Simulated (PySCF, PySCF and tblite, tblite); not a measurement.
**C6H7NO2S: conformers and averaged spectra**

Aim: find the conformers of C6H7NO2S (`CS(=O)(=O)c1ccccn1`), weigh them, and average their properties.

Programs: PySCF 2.14.0 with density-fitted response routines of our own, and tblite 0.8.0. All values are computed, except where a source is named. Atoms count from 0 throughout.

### 1 The molecule as given

17 atoms, charge 0, multiplicity 1; geometry from: MMFF94s geometry.

Bonds of the start (Å): C0–H10 1.10, C0–H11 1.09, C0–H12 1.08, C0–S1 1.76, C4–C5 1.38, C4–N9 1.36, C5–C6 1.40, C5–H13 1.08, C6–C7 1.40, C6–H14 1.08, C7–C8 1.38, C7–H15 1.08, C8–H16 1.09, C8–N9 1.36, S1–C4 1.78, S1–O2 1.44, S1–O3 1.45.

### 2 GFN2-xTB relaxation, conformer 1

The job: settings as JSON, then the geometry in Å.

```
{"job": {"xc": "GFN2-xTB", "basis": "xTB", "kind": "relax"}, "charge": 0, "multiplicity": 1}
C     -2.601000     0.797700     0.038000
S     -1.730500    -0.689700    -0.324000
O     -1.899300    -0.999400    -1.720400
O     -2.078100    -1.661700     0.695300
C     -0.009700    -0.298100    -0.077100
C      0.946400    -1.275800    -0.291700
C      2.280400    -0.910900    -0.100300
C      2.591200     0.395700     0.290900
C      1.550500     1.291200     0.465900
N      0.238900     0.984500     0.292900
H     -3.678400     0.596900    -0.092900
H     -2.421700     1.095000     1.073200
H     -2.302600     1.579900    -0.650300
H      0.679100    -2.281700    -0.589900
H      3.069600    -1.633900    -0.241300
H      3.611300     0.698900     0.455500
H      1.746700     2.323500     0.766400
```

Launch:

```console
> OMP_NUM_THREADS=1 python ens_run.py task.json out
```

This one command runs the whole study; its stages follow in the order run.

Standard output:

```text
step      E/eV     max force
  0    -834.46148    2.280
  1    -834.56675    0.691
  2    -834.58885    0.366
  3    -834.60174    0.268
  4    -834.60734    0.206
  5    -834.61007    0.165
  6    -834.61222    0.101
  7    -834.61382    0.094
  8    -834.61451    0.060
  9    -834.61486    0.042
 10    -834.61504    0.038
 11    -834.61504    0.038
 12    -834.61511    0.031
 13    -834.61518    0.026
 14    -834.61522    0.023
 15    -834.61530    0.021
 16    -834.61536    0.020
 17    -834.61541    0.016
 18    -834.61545    0.015
 19    -834.61547    0.015
 20    -834.61549    0.014
 21    -834.61552    0.013
 22    -834.61554    0.015
 23    -834.61555    0.012
 24    -834.61557    0.014
 25    -834.61560    0.015
 26    -834.61562    0.012
 27    -834.61564    0.010
 28    -834.61565    0.012
 29    -834.61567    0.012
 30    -834.61568    0.010
 31    -834.61570    0.009
 32    -834.61571    0.007
 33    -834.61571    0.008
 34    -834.61572    0.008
 35    -834.61573    0.009
 36    -834.61575    0.009
 37    -834.61576    0.011
 38    -834.61577    0.011
 39    -834.61579    0.008
 40    -834.61580    0.007
 41    -834.61581    0.006
 42    -834.61581    0.004
 43    -834.61581    0.003
```

The energy fell by 0.154 eV, and the atoms moved 0.03 Å (root mean square).

### 3 Shieldings, conformer 1: B3LYP/pcSseg-1 in chloroform

The job: settings as JSON, then the geometry in Å.

```
{"job": {"xc": "B3LYP", "basis": "pcSseg-1", "solvent": "chloroform", "kind": "nmr", "pop": true}, "charge": 0, "multiplicity": 1}
C     -2.620457     0.831244     0.047151
S     -1.739197    -0.705455    -0.320625
O     -1.920011    -1.047155    -1.706360
O     -2.086893    -1.705821     0.653085
C      0.006579    -0.287118    -0.080506
C      0.965327    -1.262145    -0.284972
C      2.292250    -0.907334    -0.092748
C      2.583671     0.394117     0.291136
C      1.535805     1.285497     0.465994
N      0.266783     0.951247     0.283170
H     -3.678040     0.638537    -0.082054
H     -2.394043     1.101867     1.069000
H     -2.272624     1.584032    -0.646360
H      0.660547    -2.251703    -0.582495
H      3.082301    -1.628838    -0.238986
H      3.602342     0.710517     0.451401
H      1.708664     2.310540     0.764257
```

Standard output:

```text
coarse grid: 15720 points
cycle   1  E = -835.7577179900  dE =  2.400e+00  |g| = 1.250e+00  |ddm| = 4.251e+00
cycle   2  E = -834.9651908396  dE =  7.925e-01  |g| = 2.408e+00  |ddm| = 3.086e+00
cycle   3  E = -836.0251559239  dE = -1.060e+00  |g| = 2.214e-01  |ddm| = 2.278e+00
cycle   4  E = -836.0346769860  dE = -9.521e-03  |g| = 1.135e-01  |ddm| = 3.149e-01
cycle   5  E = -836.0374516116  dE = -2.775e-03  |g| = 3.975e-02  |ddm| = 1.130e-01
cycle   6  E = -836.0378225932  dE = -3.710e-04  |g| = 7.855e-03  |ddm| = 3.630e-02
cycle   7  E = -836.0378361069  dE = -1.351e-05  |g| = 2.375e-03  |ddm| = 9.691e-03
cycle   8  E = -836.0378372847  dE = -1.178e-06  |g| = 8.034e-04  |ddm| = 2.446e-03
final grid: 150008 points
cycle   9  E = -836.1350380835  dE = -3.442e-05  |g| = 7.557e-03  |ddm| = 3.782e-02
cycle  10  E = -836.1350237456  dE =  1.434e-05  |g| = 1.124e-02  |ddm| = 1.606e-02
cycle  11  E = -836.1350507343  dE = -2.699e-05  |g| = 1.825e-03  |ddm| = 1.040e-02
cycle  12  E = -836.1350513762  dE = -6.420e-07  |g| = 2.735e-04  |ddm| = 1.555e-03
cycle  13  E = -836.1350513882  dE = -1.196e-08  |g| = 1.592e-04  |ddm| = 4.141e-04
cycle  14  E = -836.1350513945  dE = -6.335e-09  |g| = 3.857e-05  |ddm| = 1.762e-04
cycle  15  E = -836.1350513948  dE = -3.229e-10  |g| = 1.090e-05  |ddm| = 4.115e-05
converged SCF energy = -836.1350513948

GIAO shielding tensors (ppm)
atom      isotropic    diamagn.    paramagn.     s11        s22        s33       span
  0 C      135.991     253.969    -117.977    107.173    122.628    178.174     71.001
  1 S      167.700    1052.592    -884.892     31.563    186.906    284.630    253.066
  2 O      117.924     400.749    -282.825     62.325    101.746    189.701    127.375
  3 O      117.956     400.758    -282.802     62.219    101.810    189.839    127.619
  4 C        8.741     266.199    -257.458    -76.107     -0.607    102.937    179.044
  5 C       56.882     256.032    -199.150    -47.003     35.161    182.487    229.490
  6 C       34.993     252.386    -217.393    -80.339      6.922    178.395    258.733
  7 C       47.617     257.860    -210.243    -66.851     35.411    174.290    241.141
  8 C       27.428     251.679    -224.251    -76.496     16.656    142.124    218.621
  9 N      -69.046     335.312    -404.358   -346.987   -142.824    282.675    629.662
 10 H       28.593      25.368       3.225     25.988     26.925     32.866      6.878
 11 H       28.290      31.374      -3.084     24.708     26.919     33.242      8.535
 12 H       28.284      31.373      -3.089     24.685     26.924     33.243      8.558
 13 H       23.711      32.806      -9.095     20.097     21.996     29.040      8.943
 14 H       23.406      29.870      -6.464     20.253     23.270     26.695      6.443
 15 H       24.037      29.871      -5.834     21.427     23.720     26.964      5.537
 16 H       23.048      30.889      -7.841     18.676     23.949     26.518      7.842
```

It took 50 s on 1 thread of Intel Xeon 6975P-C, shared host; peak memory 1.1 GiB.

In short: HOMO -7.68 eV, LUMO -1.52 eV; dipole 5.92 D.

Orbitals, density, ELF and potential are computed afterwards from the orbital file.

Frontier orbitals at B3LYP/pcSseg-1, with the share of their density that lies nearest to each atom:

```
orbital  energy (eV)                                   lies on
   HOMO        -7.68   N9 42 %; O2, O3 about 10 % each; C4 8 %
   LUMO        -1.52  N9 22 %; C4, C6 about 20 % each; C7 15 %
```

ELF in a plane through or near 13 of the atoms.

Ten even steps from ' ' (0.00) to '@' (1.00):
```
                                                        
                                                        
                                                        
                ::%%@@@@..                              
                ##@@@@@@--                              
                ==@@@@@@::  ----                        
        ++%%##....**##**--**@@%%    ::--::              
      --@@@@@@##**%%::..%%==@@@@  ::****==++**++        
      ==@@@@@@##--%%##++**--****  ::++++::@@@@@@==      
        ++%%##==::++::  **%%##--..++%%--++@@@@@@##      
              **%%**--::**++::%%**::**%%==%%@@@@::      
          ==%%%%::==%%--##%%++%%..++--==..              
        --@@@@@@##**%%==--++..--::::::==..              
        --@@@@@@##..==%%@@%%    ----::..                
          ==%%**..  ++@@@@@@::                          
                    ==@@@@@@::                          
                      --++::                            
                                                        
                                                        
                                                        
```
The map spans 12.6 Å across and 10.2 Å up, centred on the molecule. Atoms in the plane (x, y in Å): C0 (2.7, 0.7), S1 (1.7, -0.9), C4 (0.0, -0.3), C5 (-1.0, -1.2), C6 (-2.3, -0.8), C7 (-2.6, 0.6), C8 (-1.5, 1.4), N9 (-0.2, 1.0), H10 (3.7, 0.4), H13 (-0.8, -2.3), H14 (-3.2, -1.5), H15 (-3.6, 1.0), H16 (-1.6, 2.5).

log10 of the density (e/Å³) in the same plane.

Ten even steps from '0' (-4.0) to '9' (2.2):
```
0000000000000000000000000000
0000000000000000000000000000
0000000011211000000000000000
0000000123432110000000000000
0000011245554322112221100000
0000122345664443223332210000
0002344456665555444543321000
0012456666777765456665432100
0013456676667975456866543100
0002345676556765556666643100
0001234666656886666655442100
0001245687666666697653321000
0001345666687655676543210000
0001245555566544555542100000
0000133433456543444432000000
0000112223345432333321000000
0000000011233221111100000000
0000000000011100000000000000
0000000000000000000000000000
0000000000000000000000000000
```
The map spans 12.6 Å across and 10.2 Å up, centred on the molecule. Atoms in the plane (x, y in Å): C0 (2.7, 0.7), S1 (1.7, -0.9), C4 (0.0, -0.3), C5 (-1.0, -1.2), C6 (-2.3, -0.8), C7 (-2.6, 0.6), C8 (-1.5, 1.4), N9 (-0.2, 1.0), H10 (3.7, 0.4), H13 (-0.8, -2.3), H14 (-3.2, -1.5), H15 (-3.6, 1.0), H16 (-1.6, 2.5).

On the surface of density 0.002 e/bohr³ the electrostatic potential runs from -2.08 V near O3 to 1.58 V near H15.

### 4 The ensemble: properties at B3LYP/pcSseg-1 in chloroform

The job: settings as JSON, then the geometry in Å.

```
{"job": {"study": "conf", "smiles": "CS(=O)(=O)c1ccccn1", "search": {"seed": 3121, "n_embed": 60, "ff_keep": 14, "window": 1.5, "nmax": 10, "temps": [180, 250, 298.15, 500, 600], "t_ref": 298.15, "order": 0.0005, "w0": 100.0}, "level": {"nmr": {"xc": "B3LYP", "basis": "pcSseg-1", "solvent": "chloroform"}}, "kind": "conf"}, "charge": 0, "multiplicity": 1}
C     -2.620457     0.831244     0.047151
S     -1.739197    -0.705455    -0.320625
O     -1.920011    -1.047155    -1.706360
O     -2.086893    -1.705821     0.653085
C      0.006579    -0.287118    -0.080506
C      0.965327    -1.262145    -0.284972
C      2.292250    -0.907334    -0.092748
C      2.583671     0.394117     0.291136
C      1.535805     1.285497     0.465994
N      0.266783     0.951247     0.283170
H     -3.678040     0.638537    -0.082054
H     -2.394043     1.101867     1.069000
H     -2.272624     1.584032    -0.646360
H      0.660547    -2.251703    -0.582495
H      3.082301    -1.628838    -0.238986
H      3.602342     0.710517     0.451401
H      1.708664     2.310540     0.764257
```

Standard output:

```text
conformer  sym    E(xTB)   E(DFT)   G(298.15 K)  weight  dipole/D
    1     Cs      0.000    0.000    0.000   1.0000    5.919

mean shielding (ppm) by class
class atoms           180 K      250 K   298.15 K      500 K      600 K
  0 C  0            135.991    135.991    135.991    135.991    135.991
  1 S  1              167.7      167.7      167.7      167.7      167.7
  2 O  2,3           117.94     117.94     117.94     117.94     117.94
  3 C  4              8.741      8.741      8.741      8.741      8.741
  4 C  5             56.882     56.882     56.882     56.882     56.882
  5 C  6             34.993     34.993     34.993     34.993     34.993
  6 C  7             47.617     47.617     47.617     47.617     47.617
  7 C  8             27.428     27.428     27.428     27.428     27.428
  8 N  9            -69.046    -69.046    -69.046    -69.046    -69.046
  9 H  10,11,12      28.389     28.389     28.389     28.389     28.389
 10 H  13            23.711     23.711     23.711     23.711     23.711
 11 H  14            23.406     23.406     23.406     23.406     23.406
 12 H  15            24.037     24.037     24.037     24.037     24.037
 13 H  16            23.048     23.048     23.048     23.048     23.048
```

The search (ETKDG and KDG, MMFF94s, GFN2-xTB) embedded 60 structures, kept 1 distinct ones after the force field and 1 after xTB; 1 was carried on (window 1.5 kcal/mol at the search's own energies). Energies: B3LYP/pcSseg-1 in chloroform with D3(BJ).

The conformers at 298 K:

| no. | group | mirror pair | ΔE xTB | ΔE DFT | ΔG | weight (%) | μ (D) | O2–S1–C4–N9 (°) | A, B, C (GHz) |
| --- | --- | --- | --- | --- | --- | --- | --- | --- | --- |
| 1 | Cs | no | 0.00 | 0.00 | 0.00 | 100.0 | 5.92 | 116 | 2.58, 0.85, 0.73 |

Energies in kcal/mol. ΔG holds xTB vibrations and rotation, symmetry numbers and mirror pairs.

Shifts against references run at the same level (13C TMS 182.6, 1H TMS 31.81 ppm of shielding), by class of atoms, at 298 K:

```
        atoms                                         environment    average
           C4                      aromatic carbon bearing sulfur      173.8
           C8                 aromatic CH next to a ring nitrogen      155.1
           C6                                         aromatic CH      147.6
           C7                                         aromatic CH      134.9
           C5                                         aromatic CH      125.7
           C0                           methyl carbon bonded to S       46.6
          H16  hydrogen on an aromatic CH next to a ring nitrogen       8.77
          H14                          hydrogen on an aromatic CH       8.41
          H13                          hydrogen on an aromatic CH       8.10
          H15                          hydrogen on an aromatic CH       7.78
H10, H11, H12             hydrogen on a methyl carbon bonded to S       3.43
           S1                                      sulfone sulfur    168 (σ)
       O2, O3                                          S=O oxygen  117.9 (σ)
           N9                         pyridine-type ring nitrogen  -69.0 (σ)
```

Effective distances for nuclear Overhauser effects, ⟨r⁻⁶⟩^(−1/6) over all pairs of two classes (Å): H14···H15 2.49; H15···H16 2.50; H13···H14 2.52.

(Continued in part 2 of 2.)
